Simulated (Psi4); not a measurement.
# InH3Cl− ([InClH3]-): MP2/def2-SVPD (density fitting, core potential, density fitting for correlation, sweep point 2)

Aim: the vertical singlet–triplet gap of InH3Cl− ([InClH3]-) at MP2/def2-SVPD (density fitting, core potential, density fitting for correlation, sweep point 2), from 2 runs. 

The calculation is run with Psi4 1.11.

### 1 Starting point

InH3Cl−: 5 atoms, total charge -1, spin state singlet. As SMILES, `[H][In-]([H])([H])[Cl]`. Geometry: a GFN2-xTB relaxation, a rough one for these elements and not checked as a minimum.

Bond lengths: In1–Cl2 2.339 Å, In1–H3 1.697 Å, In1–H4 1.696 Å, In1–H5 1.697 Å. Angles: Cl2–In1–H3 106.6°, Cl2–In1–H4 106.7°, Cl2–In1–H5 106.7°, H3–In1–H4 111.9°, H3–In1–H5 112.2°, H4–In1–H5 112.2°.

### 2 A single-point energy at MP2/def2-SVPD (density fitting, core potential, density fitting for correlation, sweep point 2)

File input.in:

```
memory 1600 mb

molecule mol {
  -1 1
  In    -0.002150     0.000620    -0.175700
  Cl     0.012800    -0.020350     2.163640
  H      1.620790     0.013380    -0.670930
  H     -0.818090     1.410990    -0.645940
  H     -0.813350    -1.404640    -0.671060
  units angstrom
  symmetry c1
}

set basis def2-SVPD
set reference rhf
set puream true
set scf_type df
set num_frozen_docc 9

energy('mp2')
```

Started as:

```bash
$ psi4 -n 1 input.in input.out
```

input.out:

```text
[...]
    !!!  WARNING: ECP capability is in beta. Please check occupations closely.  !!!
[...]
  Running in c1 symmetry.
[...]
  Nuclear repulsion =  109.245162222774425
[...]
  Multiplicity = 1
[...]
  Nalpha       = 21
  Nbeta        = 21
[...]
    Number of basis functions: 83
[...]
   @DF-RHF iter   1:  -650.29186102990832   -1.17496e+00   4.19098e-03 DIIS/ADIIS
[...]
   @DF-RHF iter  10:  -650.36964710518794   -2.16005e-12   3.25182e-09 DIIS
[...]
    Orbital Energies [Eh]
    ---------------------
    Doubly Occupied:
       1A   -104.575095     2A    -10.336805     3A     -7.811141
       4A     -7.809513     5A     -7.809513     6A     -5.175320
       7A     -3.433974     8A     -3.429877     9A     -3.429865
      10A     -0.881196    11A     -0.823562    12A     -0.823515
      13A     -0.813787    14A     -0.813750    15A     -0.802809
      16A     -0.396560    17A     -0.269264    18A     -0.269189
      19A     -0.262624    20A     -0.201838    21A     -0.201435
[...]
  @DF-RHF Final Energy:  -650.36964710518794
   => Energetics <=
    Nuclear Repulsion Energy =            109.2451622227744252
    One-Electron Energy =               -1198.4883546565006327
    Two-Electron Energy =                 438.8735453285382277
    Total Energy =                       -650.3696471051878234
[...]
 Multipole Moments:
 ------------------------------------------------------------------------------------
     Multipole            Electronic (a.u.)      Nuclear  (a.u.)        Total (a.u.)
 ------------------------------------------------------------------------------------
 L = 1.  Multiply by 2.5417464519 to convert [e a0] to [Debye]
 Dipole X            :         -0.2166830            0.2095658           -0.0071173
 Dipole Y            :          0.2782936           -0.2774338            0.0008598
 Dipole Z            :        -32.1428279           31.6841329           -0.4586950
 Magnitude           :                                                    0.4587510
[...]
```

It took 2.4 s on 1 thread of Intel Xeon Platinum 8375C at 2.90GHz (Ice Lake), shared host; peak memory 0.21 GiB.

### 3 The triplet at the same level

File calc.in:

```
memory 1600 mb

molecule {
  -1 3
  In    -0.002150     0.000620    -0.175700
  Cl     0.012800    -0.020350     2.163640
  H      1.620790     0.013380    -0.670930
  H     -0.818090     1.410990    -0.645940
  H     -0.813350    -1.404640    -0.671060
  symmetry c1
}

set basis def2-SVPD
set reference uhf
set puream true
set scf_type df
set num_frozen_docc 9
set maxiter 150

e_tot, wfn = energy("mp2", return_wfn=True)
print_variables()
```

Started as:

```bash
$ psi4 -n 1 calc.in calc.out
```

calc.out:

```text
[...]
    !!!  WARNING: ECP capability is in beta. Please check occupations closely.  !!!
[...]
  Running in c1 symmetry.
[...]
  Nuclear repulsion =  109.245162222774425
[...]
  Multiplicity = 3
[...]
  Nalpha       = 22
  Nbeta        = 20
[...]
    Number of basis functions: 83
[...]
   @DF-UHF iter   1:  -650.00570304197322   -8.88798e-01   4.68415e-03 DIIS/ADIIS
[...]
   @DF-UHF iter  26:  -650.16674122455834   -1.03455e-11   6.61719e-09 DIIS
[...]
   @S^2 Observed:                2.015425915E+00
[...]
    Orbital Energies [Eh]
    ---------------------
    Alpha Occupied:
       1A   -104.636867     2A    -10.398042     3A     -7.872724
       4A     -7.871273     5A     -7.870229     6A     -5.283451
       7A     -3.546787     8A     -3.536636     9A     -3.533041
      10A     -0.962609    11A     -0.944391    12A     -0.928362
      13A     -0.922265    14A     -0.917734    15A     -0.888334
      16A     -0.569284    17A     -0.404870    18A     -0.332089
      19A     -0.331593    20A     -0.308950    21A     -0.278062
      22A      0.038806
    Alpha Virtual:
      23A      0.178356    24A      0.201436    25A      0.205611
[...]
  @DF-UHF Final Energy:  -650.16674122455834
   => Energetics <=
    Nuclear Repulsion Energy =            109.2451622227744252
    One-Electron Energy =               -1194.8269217106035285
    Two-Electron Energy =                 435.4150182632706105
    Total Energy =                       -650.1667412245583364
  UHF NO Occupations:
  HONO-2 :   20  A 1.9939932
  HONO-1 :   21  A 1.0000000
[...]
 Multipole Moments:
 ------------------------------------------------------------------------------------
     Multipole            Electronic (a.u.)      Nuclear  (a.u.)        Total (a.u.)
 ------------------------------------------------------------------------------------
 L = 1.  Multiply by 2.5417464519 to convert [e a0] to [Debye]
 Dipole X            :         -0.2984144            0.2095658           -0.0888486
 Dipole Y            :          0.2682265           -0.2774338           -0.0092073
 Dipole Z            :        -30.2437913           31.6841329            1.4403416
 Magnitude           :                                                    1.4431087
[...]
```

Wall time 3 s (1 thread of Intel Xeon Platinum 8375C at 2.90GHz (Ice Lake), shared host); peak memory 0.21 GiB.

### 4 Summary of results

At MP2/def2-SVPD (density fitting, core potential, density fitting for correlation, sweep point 2), 9 core orbitals frozen:

| quantity | value |
| --- | --- |
| singlet: total energy | -650.64554 Eh |
| singlet: HOMO energy (Hartree–Fock orbitals) | -5.48 eV |
| singlet: LUMO energy (Hartree–Fock orbitals) | 4.72 eV |
| singlet: HOMO–LUMO gap (to an unbound level, set by the basis) | 10.21 eV |
| singlet: correlation energy (9 core orbitals frozen) | -275.9 mEh |
| triplet: total energy | -650.42833 Eh |
| triplet: HOMO energy (Hartree–Fock orbitals) (highest over α and β) | 1.06 eV |
| triplet: correlation energy (9 core orbitals frozen) | -261.6 mEh |
| triplet: ⟨S²⟩ of the reference determinant | 2.015 |
| vertical energy of the triplet above the singlet | 5.911 eV |

In words: At this shape the triplet lies 5.91 eV (570 kJ/mol) above the singlet. For an anion a state so high probably lies above electron detachment. The HOMO (triplet) lies at positive energy, 1.06 eV: the electron is unbound at this level or held by a compact basis; values depend on the basis.
